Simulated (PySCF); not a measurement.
# CH₅BCl₂OSi: runs on many settings, part 2 of 2

PySCF 2.14.0. Atoms count from 0. Earlier steps stand in the parts before.

## (6) J couplings: PBE0/STO-3G

What the job is given:

```
{"job": {"kind": "j", "xc": "PBE0", "basis": "STO-3G", "scf": {"conv": 1e-11, "damp": 0.2}}, "charge": 0, "multiplicity": 1}
C      1.938348     0.372660    -0.369918
O      0.544746     0.289245    -0.431014
Si    -0.484166    -0.372397     0.633733
B     -2.261799    -0.054712    -0.177192
Cl    -3.665028    -0.621666     0.646179
Cl    -2.519339     0.764324    -1.658273
H      2.376846    -0.599962    -0.140897
H      2.299521     0.716080    -1.339517
H      2.241949     1.081990     0.402220
H     -0.316228     0.218444     1.974277
H     -0.149427    -1.791335     0.853604
```

Level: PBE0/STO-3G indirect spin-spin coupling, non-relativistic, gas phase.

Standard output:

```text
damping 0.20 in the first 6 cycles
final grid: 95904 points
cycle   1  E = -1335.2819164044  dE =  1.166e-01  |g| = 6.103e-01  |ddm| = 4.067e+00
cycle   2  E = -1335.2176943596  dE =  6.422e-02  |g| = 7.815e-01  |ddm| = 2.079e+00
cycle   3  E = -1335.3025822803  dE = -8.489e-02  |g| = 5.730e-01  |ddm| = 2.009e+00
cycle   4  E = -1335.2690128489  dE =  3.357e-02  |g| = 6.682e-01  |ddm| = 1.876e+00
cycle   5  E = -1335.3341450817  dE = -6.513e-02  |g| = 4.953e-01  |ddm| = 1.772e+00
cycle   6  E = -1333.4735124508  dE =  1.861e+00  |g| = 1.878e+00  |ddm| = 3.508e+00
cycle   7  E = -1326.9989127333  dE =  6.475e+00  |g| = 2.671e+00  |ddm| = 8.688e+00
cycle   8  E = -1335.1292918040  dE = -8.130e+00  |g| = 8.536e-01  |ddm| = 8.058e+00
cycle   9  E = -1335.4169658565  dE = -2.877e-01  |g| = 1.241e-01  |ddm| = 1.536e+00
cycle  10  E = -1335.4200307682  dE = -3.065e-03  |g| = 7.807e-02  |ddm| = 3.236e-01
cycle  11  E = -1335.4224211775  dE = -2.390e-03  |g| = 3.308e-02  |ddm| = 1.486e-01
cycle  12  E = -1335.4226894917  dE = -2.683e-04  |g| = 2.184e-02  |ddm| = 4.651e-02
cycle  13  E = -1335.4228579627  dE = -1.685e-04  |g| = 4.970e-03  |ddm| = 3.422e-02
cycle  14  E = -1335.4228679058  dE = -9.943e-06  |g| = 4.026e-04  |ddm| = 9.766e-03
cycle  15  E = -1335.4228680252  dE = -1.193e-07  |g| = 6.218e-05  |ddm| = 1.346e-03
cycle  16  E = -1335.4228680280  dE = -2.810e-09  |g| = 1.406e-05  |ddm| = 2.430e-04
cycle  17  E = -1335.4228680281  dE = -1.157e-10  |g| = 3.865e-06  |ddm| = 4.762e-05
cycle  18  E = -1335.4228680281  dE = -1.410e-11  |g| = 5.313e-07  |ddm| = 1.046e-05
cycle  19  E = -1335.4228680281  dE =  6.821e-12  |g| = 7.602e-08  |ddm| = 2.672e-06
converged SCF energy = -1335.4228680281

Indirect spin-spin couplings (Hz)
  i      j    bonds     total        FC       PSO       DSO        SD
  0 C    1 O    1     14.302    13.351     1.113    -0.162         -
  0 C    2 Si   2      2.300     2.006     0.255     0.058    -0.019
  0 C    3 B    3      3.827     3.839     0.040    -0.072     0.020
  0 C    6 H    1    104.118   103.456    -0.234     0.896         -
  0 C    7 H    1    114.530   113.864    -0.192     0.858         -
  0 C    8 H    1    105.968   105.311    -0.229     0.887         -
  0 C    9 H    3     -0.695    -0.550    -0.028    -0.116         -
  0 C   10 H    3     -0.698    -0.553    -0.028    -0.117         -
  1 O    2 Si   1    -28.916   -22.804    -6.136     0.079    -0.054
  1 O    3 B    2    -12.520   -12.174    -0.249    -0.039    -0.058
  1 O    6 H    2     -1.272    -1.030    -0.283     0.041         -
  1 O    7 H    2     -9.399    -8.983    -0.450     0.033         -
  1 O    8 H    2     -1.477    -1.173    -0.345     0.041         -
  1 O    9 H    2     -0.818    -0.833    -0.116     0.130         -
  1 O   10 H    2     -1.140    -1.155    -0.107     0.122         -
  2 Si   3 B    1   -101.241  -101.474     1.218    -0.193    -0.792
  2 Si   6 H    3      0.003    -0.342     0.286     0.055     0.004
  2 Si   7 H    3     -6.648    -6.941     0.043     0.387    -0.137
  2 Si   8 H    3      0.760     0.387     0.258     0.124    -0.008
  2 Si   9 H    1   -162.085  -162.358     0.861    -0.400    -0.189
  2 Si  10 H    1   -163.348  -163.614     0.856    -0.400    -0.189
  3 B    6 H    4     -0.506    -0.367     0.087    -0.239     0.013
  3 B    7 H    4     -0.631    -0.499     0.065    -0.194    -0.003
  3 B    8 H    4     -0.487    -0.354     0.078    -0.214     0.003
  3 B    9 H    2     11.814    11.675     0.128    -0.035     0.047
  3 B   10 H    2     11.304    11.175     0.127    -0.045     0.047
  6 H    7 H    2    -11.323    -9.498     0.575    -2.400         -
  6 H    8 H    2     -9.960    -8.251     0.547    -2.256         -
  6 H   10 H    4      4.148     3.339    -0.157     0.966         -
  7 H    8 H    2    -11.076    -9.248     0.580    -2.408         -
  7 H    9 H    4     -0.896     0.396     0.231    -1.523         -
  7 H   10 H    4     -1.396    -0.291     0.196    -1.300         -
  8 H    9 H    4      3.943     3.394    -0.117     0.667         -
  8 H   10 H    4      0.919     1.731     0.133    -0.944         -
  9 H   10 H    2      7.466     8.521     0.026    -1.080         -
```

Wall time 4.1 s (1 thread of Arm Neoverse V2, shared host); peak memory 0.47 GiB.

This basis has no tight s functions, so the Fermi-contact terms are rough.

This run: J(Si2,H9) -162.7 Hz, J(C0,H6) 108.2 Hz, J(Si2,B3) -101.2 Hz (means over like pairs).

## (7) Comparing the runs: spin-spin couplings

Couplings (Hz), each a mean over the pairs like the one named, with basis size and wall time:

```csv
run,Si2–H9,C0–H6,Si2–B3,O1–Si2,C0–O1,O1–B3,H6–H7,functions,time
KT2/def2-TZVP,-157.3,132.9,-113.7,-34.2,29.2,-14.8,-11.7,234,30 s
PBE0/IGLO-II in chloroform,-174.1,130.2,-144.1,-28.2,18.3,-14.9,-11.7,201,27 s
PBE0/STO-3G,-162.7,108.2,-101.2,-28.9,14.3,-12.5,-10.8,47,4.1 s
```

## (8) What came out

What follows sums up all 2 parts.

| quantity | value |
| --- | --- |
| lowest singlet (HF/6-311G**) | 5.67 eV (219 nm), f = 0.011 |
| brightest single state of those computed | state 6, 8.84 eV, f = 0.150 |
| 13C shifts against TMS (PBE0/pcSseg-1) | 55.2 ppm |
| 1H shifts against TMS (PBE0/pcSseg-1, means over atoms taken as alike) | 4.95, 3.82 ppm |
| 17O shifts against H2O (PBE0/pcSseg-1) | -17.0 ppm |
| 29Si shifts against TMS (PBE0/pcSseg-1) | -43.7 ppm |
| 11B shifts against BF3·OEt2 (PBE0/pcSseg-1) | 73.3 ppm |
| 35Cl shifts against HCl (PBE0/pcSseg-1, means over atoms taken as alike) | 387 ppm |
| largest coupling of the table (KT2/def2-TZVP) | 1J(Si,H) Si2–H9, -157.3 Hz (mean over like pairs) |
| range of J(Si2,H9), mean over like pairs | -174.1 to -157.3 Hz |
| property runs in this session | 5, of which 0 failed and 1 gave unsound results |

Single values in the summary come from the first sound run of each kind (HF/6-311G**; PBE0/pcSseg-1; KT2/def2-TZVP), which need not be the best level. The first singlet state (HOMO→LUMO 0.94) lies at 5.67 eV and is weak; of the 6 states computed, the strongest absorption comes from state 6 at 8.84 eV (the last computed, so partners may be missing). The basis of HF/6-311G** has no diffuse functions, so Rydberg states are missing and the high states are unreliable. At PBE0/pcSseg-1: Shielding is most anisotropic at Cl4, Cl5 (span 764 ppm, paramagnetic term -585 ppm). In the run at KT2/def2-TZVP, the largest coupling of the table is Si2–H9 (mean over like pairs), -157.3 Hz, of which the Fermi-contact term gives -157.6 Hz. Couplings across rotatable bonds belong to this one conformer; where others are populated, the observed values are averages. The coupling Si2–H9, as a mean over pairs of its kind, runs from -174.1 Hz (PBE0/IGLO-II in chloroform) to -157.3 Hz (KT2/def2-TZVP). Couplings from bases without tight functions are rough.
